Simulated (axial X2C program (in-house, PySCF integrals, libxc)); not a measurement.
# All-electron X2C curves of TcS⁺, part 2 of 2

Computed with an in-house X2C program for linear molecules on PySCF integrals; all-electron X2C, Tc dyall-cv3z, S dyall-av3z.

## 9. PBE0, 2c

State followed: Ω = 1 (excess of +ω over −ω: ω = -3/2, ω = 5/2). The scan is laid around 2.109 Å, a first estimate of the minimum, and this SCF restarts from the orbitals of the search.

Output at 2.109 Å:

```text
two-component X2C + atomic mean field  PBE0
basis functions 212  fitting functions 988  grid points 5080
iter        total energy     max residual
   1      -4677.550376639     2.36e+01
   2      -4679.620158944     1.86e+01
   3      -4681.388076676     8.19e+00
   4      -4682.005280968     5.64e+00
   5      -4682.073841734     2.35e+00
   6      -4682.138848026     1.65e+00
   7      -4682.162350252     6.89e-01
   8      -4682.170087332     4.47e-01
   9      -4682.172888172     1.69e-01
  10      -4682.173938341     1.47e-01
  11      -4682.174510960     8.61e-02
  12      -4682.174717878     4.37e-02
  13      -4682.174807391     3.48e-02
  14      -4682.174858939     2.67e-02
  15      -4682.174879375     1.58e-02
  16      -4682.174891338     1.21e-02
  17      -4682.174895475     1.37e-02
  18      -4682.174897796     5.45e-03
  19      -4682.174898434     3.24e-03
  20      -4682.174898615     2.29e-03
  21      -4682.174898782     8.36e-04
  22      -4682.174898823     8.97e-04
  23      -4682.174898854     5.89e-04
  24      -4682.174898866     2.63e-04
  25      -4682.174898871     1.11e-04
  26      -4682.174898873     1.10e-04
  27      -4682.174898875     3.43e-05
  28      -4682.174898875     3.95e-05
  29      -4682.174898876     2.63e-05
  30      -4682.174898876     1.27e-05
converged
one-electron -6783.83220401  Coulomb 2085.94219204  exact exchange -38.06919104  xc functional -116.72008051  nuclear repulsion 172.62869659  atomic mean-field constant -2.12431195
```

Along the bond, energies from the lowest point:

| R (Å) | E (eV) | μ (D) | HOMO (eV) | LUMO (eV) | iterations |
| --- | --- | --- | --- | --- | --- |
| 1.982 | 0.1504 | -2.42 | -12.65 | -10.32 | 40 |
| 2.046 | 0.0274 | -2.61 | -12.69 | -10.36 | 40 |
| 2.109 | 0.0000 | -2.79 | -12.69 | -10.34 | 30 |
| 2.183 | 0.0498 | -3.00 | -12.66 | -10.27 | 43 |
| 2.257 | 0.1600 | -3.22 | -12.60 | -10.17 | 44 |
| 2.352 | 0.3610 | -3.48 | -12.49 | -10.00 | 44 |

Dipoles are positive if S is the positive end and refer to the centre of mass.

Outer spinors at the reference distance:

```csv
ω,occupied,ε (eV),atomic character,λ mixture
-1/2,yes,-25.43,"69% S s, 12% Tc d, 9% Tc p",100% σ
1/2,yes,-25.05,"68% S s, 14% Tc d, 9% Tc p",100% σ
1/2,yes,-16.56,"56% Tc d, 34% S p, 6% S s",100% σ
-1/2,yes,-16.47,"76% Tc d, 19% S p",100% π
3/2,yes,-15.88,"79% Tc d, 16% S p, 2% S d",100% π
-3/2,yes,-15.85,99% Tc d,100% δ
5/2,yes,-15.58,99% Tc d,100% δ
-1/2,yes,-15.39,"64% S p, 25% Tc d, 5% S s",100% σ
1/2,yes,-14.63,"62% S p, 29% Tc d, 4% Tc f",100% π
-3/2,yes,-14.56,"62% S p, 29% Tc d, 4% Tc f",100% π
1/2,yes,-13.27,"41% S p, 33% Tc s, 22% Tc d",100% σ
-1/2,yes,-12.69,"62% S p, 22% Tc d, 8% Tc p",100% π
3/2,no,-10.34,"63% S p, 19% Tc d, 10% Tc p",100% π
3/2,no,-9.07,98% Tc d,100% δ
1/2,no,-8.97,"66% Tc d, 20% S p, 4% Tc p","99% π, 1% σ"
-5/2,no,-8.89,98% Tc d,100% δ
```

PBE0 fields in the half plane through the axis: z from -2.4 to 4.5 Å across, distance from the axis 0.15 to 2.25 Å upwards; Tc lies at z = 0 and S at z = 2.109 Å; the ELF is damped to zero where the density is low.

log10 density (e/bohr³). Ten even steps from '0' (-5.08 ) to '9' (1.69 ):
```
001122222222222222211100
011222333333333333222110
012233344444444443332210
112334444444444444433211
122344555555555555443221
123345666665556665544321
123445677766666666554322
123456789876667976554322
```

ELF. Ten even steps from '0' (0.00 ) to '9' (0.91 ):
```
000000011110000000000000
000001122221111221100000
000011222222334444310000
000012333223566777642000
000012344323688899864100
000012577633788899986200
000014774763781119997410
000015826274745764997410
```

Re = 2.100 Å, ωe = 440 cm⁻¹, Be = 0.1582 cm⁻¹, De = 3.13 eV, μ = -2.77 D.

## 10. HF, 2c

The SCF at the reference distance of 2.109 Å:

```text
two-component X2C + atomic mean field  HF
basis functions 212  fitting functions 988  grid points 5080
iter        total energy     max residual
   1      -4679.662391490     4.30e-01
   2      -4679.702227394     4.28e-02
   3      -4679.714494759     1.50e-01
   4      -4679.720217101     6.65e-02
   5      -4679.721785998     9.66e-03
   6      -4679.721962137     6.97e-03
   7      -4679.722019975     9.49e-04
   8      -4679.722032851     9.18e-04
   9      -4679.722037485     7.69e-04
  10      -4679.722038165     1.38e-04
  11      -4679.722038323     8.30e-05
  12      -4679.722038368     8.04e-05
  13      -4679.722038384     1.57e-05
  14      -4679.722038388     1.20e-05
  15      -4679.722038390     1.01e-05
  16      -4679.722038390     3.07e-06
  17      -4679.722038391     3.12e-06
  18      -4679.722038391     3.01e-06
  19      -4679.722038391     1.07e-06
converged
one-electron -6782.63400154  Coulomb 2084.89559720  exact exchange -152.48801869  xc functional 0.00000000  nuclear repulsion 172.62869659  atomic mean-field constant -2.12431195
```

No constants are quoted: the lowest point is the long end of the scan.

## 11. M06, 2c

Output at 2.109 Å:

```text
two-component X2C + atomic mean field  M06
basis functions 212  fitting functions 988  grid points 5080
iter        total energy     max residual
   1      -4682.628143911     3.58e-01
   2      -4682.633782828     3.06e-03
   3      -4682.633948380     1.94e-02
   4      -4682.634073026     1.76e-02
   5      -4682.634183138     3.71e-03
   6      -4682.634210780     2.25e-03
   7      -4682.634215725     4.98e-04
   8      -4682.634216713     3.30e-04
   9      -4682.634216842     8.09e-05
  10      -4682.634216857     2.12e-05
  11      -4682.634216859     8.35e-06
converged
one-electron -6784.22020760  Coulomb 2086.35135318  exact exchange -41.11767531  xc functional -114.15207176  nuclear repulsion 172.62869659  atomic mean-field constant -2.12431195
```

Re = 2.099 Å, ωe = 443 cm⁻¹, Be = 0.1584 cm⁻¹, De = 3.46 eV, μ = -2.80 D.

## 12. MP2 and beyond, 2c

Correlated methods: 12 electrons correlated (frozen shells, counted by type: Tc 4 s, 3 p, 1 d; S 2 s, 1 p), 282 virtual spinors in MP2, 90 natural virtuals in coupled cluster.

Output of the correlated part at 2.109 Å:

```text
correlated 12  virtual 282  natural virtual 90  E(MP2) -0.281077696  MP2 remainder -0.012610624
iter   CCSD correlation   residual
   1     -0.281642045   1.35e-01
   2     -0.289785541   7.41e-02
   3     -0.295476410   4.71e-02
   4     -0.297989360   2.90e-02
   5     -0.299348992   1.53e-02
   6     -0.299766412   7.53e-03
   7     -0.299876692   3.26e-03
   8     -0.299898515   1.25e-03
   9     -0.299881433   5.36e-04
  10     -0.299893629   2.62e-04
  11     -0.299889347   1.31e-04
  12     -0.299892297   7.54e-05
  13     -0.299891426   4.36e-05
  14     -0.299891080   1.97e-05
  15     -0.299890820   9.43e-06
  16     -0.299890602   4.73e-06
  17     -0.299890550   2.26e-06
  18     -0.299890505   1.26e-06
  19     -0.299890463   6.16e-07
  20     -0.299890463   2.72e-07
(T) -0.015990536  T1 0.0724  D1 0.1528  max T2 0.085
```

MP2: No constants are quoted: the reference is strongly spin-contaminated.

CCSD: Re = 2.162 Å, ωe = 385 cm⁻¹, Be = 0.1493 cm⁻¹, De = 2.37 eV. T1 at Re = 0.047 (Lee–Taylor, the printed value over √2).

CCSD(T): Re = 2.139 Å, ωe = 400 cm⁻¹, Be = 0.1524 cm⁻¹, De = 2.61 eV. T1 at Re = 0.049 (Lee–Taylor, the printed value over √2).

## 13. A higher determinant, 2c

State: Ω = 3 (excess of +ω over −ω: ω = 1/2, ω = 5/2).

Output at the reference distance:

```text
two-component X2C + atomic mean field  PBE0
basis functions 212  fitting functions 988  grid points 5080
iter        total energy     max residual
   1      -4677.547110304     2.36e+01
   2      -4679.611825833     1.87e+01
   3      -4681.376350095     8.30e+00
   4      -4681.995980537     5.00e+00
   5      -4682.069633377     1.89e+00
   6      -4682.133801164     1.63e+00
   7      -4682.159264153     6.60e-01
   8      -4682.166716558     4.44e-01
   9      -4682.169753834     1.71e-01
  10      -4682.170818485     1.61e-01
  11      -4682.171466149     6.65e-02
  12      -4682.171703779     5.40e-02
  13      -4682.171793464     3.44e-02
  14      -4682.171845261     2.57e-02
  15      -4682.171865428     1.46e-02
  16      -4682.171877617     1.26e-02
  17      -4682.171882390     9.22e-03
  18      -4682.171883611     8.04e-03
  19      -4682.171884487     1.48e-03
  20      -4682.171884609     2.13e-03
  21      -4682.171884733     5.01e-04
  22      -4682.171884782     2.92e-04
  23      -4682.171884803     3.55e-04
  24      -4682.171884811     7.82e-05
  25      -4682.171884814     1.15e-04
  26      -4682.171884816     3.24e-05
  27      -4682.171884817     1.99e-05
converged
one-electron -6783.83778826  Coulomb 2085.95157749  exact exchange -38.06953487  xc functional -116.72052383  nuclear repulsion 172.62869659  atomic mean-field constant -2.12431195
```

| R (Å) | E above the lowest PBE0 point (eV) |
| --- | --- |
| 1.982 | 0.241 |
| 2.046 | 0.114 |
| 2.109 | 0.082 |
| 2.183 | 0.126 |
| 2.257 | 0.231 |
| 2.352 | 0.427 |

Re = 2.104 Å, ωe = 433 cm⁻¹, Be = 0.1575 cm⁻¹, μ = -2.79 D. Te = 0.08 eV.

## 14. The 2c curves together

Energy (eV) of the followed determinant, 2c, from each level's lowest point:

| R (Å) | PBE0 | HF | MP2 (spin-contaminated) | CCSD | CCSD(T) | M06 |
| --- | --- | --- | --- | --- | --- | --- |
| 1.982 | 0.150 | 1.122 | 0.284 | 0.285 | 0.228 | 0.151 |
| 2.046 | 0.027 | 0.704 | 0.121 | 0.104 | 0.067 | 0.027 |
| 2.109 | 0.000 | 0.403 | 0.030 | 0.017 | 0.000 | 0.000 |
| 2.183 | 0.050 | 0.174 | 0.000 | 0.000 | 0.006 | 0.051 |
| 2.257 | 0.160 | 0.048 | 0.037 | 0.049 | 0.074 | 0.163 |
| 2.352 | 0.361 | 0.000 | 0.161 | 0.182 | 0.228 | 0.365 |

Time for the job: 3.4 min (1 thread of Arm Neoverse V2, shared host); peak memory 0.79 GiB.

## 15. Constants

The summary covers parts 1 to 2.

Lowest determinant that the search found at its distance, spin-free: M_S = 2, Λ = 1 (beyond closed shells: σα, π+α, δ+α, δ-α).

Lowest determinant that the search found at its distance, 2c: Ω = 1 (excess of +ω over −ω: ω = -3/2, ω = 5/2).

```tsv
Hamiltonian	level	Re (Å)	ωe (cm⁻¹)	De (eV)	μ (D)
spin-free	PBE0	2.102	437	3.08	-2.78
spin-free	CCSD	2.164	384	2.35	n/a
spin-free	CCSD(T)	2.142	398	2.59	n/a
spin-free	M06	2.101	440	3.45	-2.81
2c	PBE0	2.100	440	3.13	-2.77
2c	CCSD	2.162	385	2.37	n/a
2c	CCSD(T)	2.139	400	2.61	n/a
2c	M06	2.099	443	3.46	-2.80
```

Dipoles are positive if S is the positive end and refer to the centre of mass. No constants: spin-free HF (the lowest point is the long end of the scan); spin-free MP2 (the reference is strongly spin-contaminated); 2c HF (the lowest point is the long end of the scan); 2c MP2 (the reference is strongly spin-contaminated).

Time per point (s) on 1 thread of Arm Neoverse V2, shared host (2c runs; CCSD comes with the CCSD(T) run); the times are rough: PBE0 2.2, CCSD(T) 6, M06 3.2.

In words: At CCSD(T), going from spin-free to two-component changes Re by -2 mÅ, ωe by +0.5 %, which is small (part of it comes from the scalar share of the two-electron terms). De moves by +0.02 eV; both De rest on single-determinant atoms, which can miss part of an open shell's spin–orbit lowering.

De refers to Tc+ + S, each in the lowest determinant found, which need not be this curve's own limit. The state is a single determinant with fixed occupations, the lowest that a limited PBE0 search found. Dissociation energies refer to the lowest single-determinant-based atoms at the same level and basis. Density functionals use the spin component along the axis (collinear). CCSD and (T) use frozen natural virtuals with an MP2 correction for the truncation. The meta-GGAs lack a current-density term, which matters for open shells with orbital currents, atoms included. With several unpaired electrons one determinant need not be a pure state. The spin-free determinant is spin-contaminated at some levels. T1 at Re is 0.049 (Lee–Taylor), above the customary mark of 0.02.
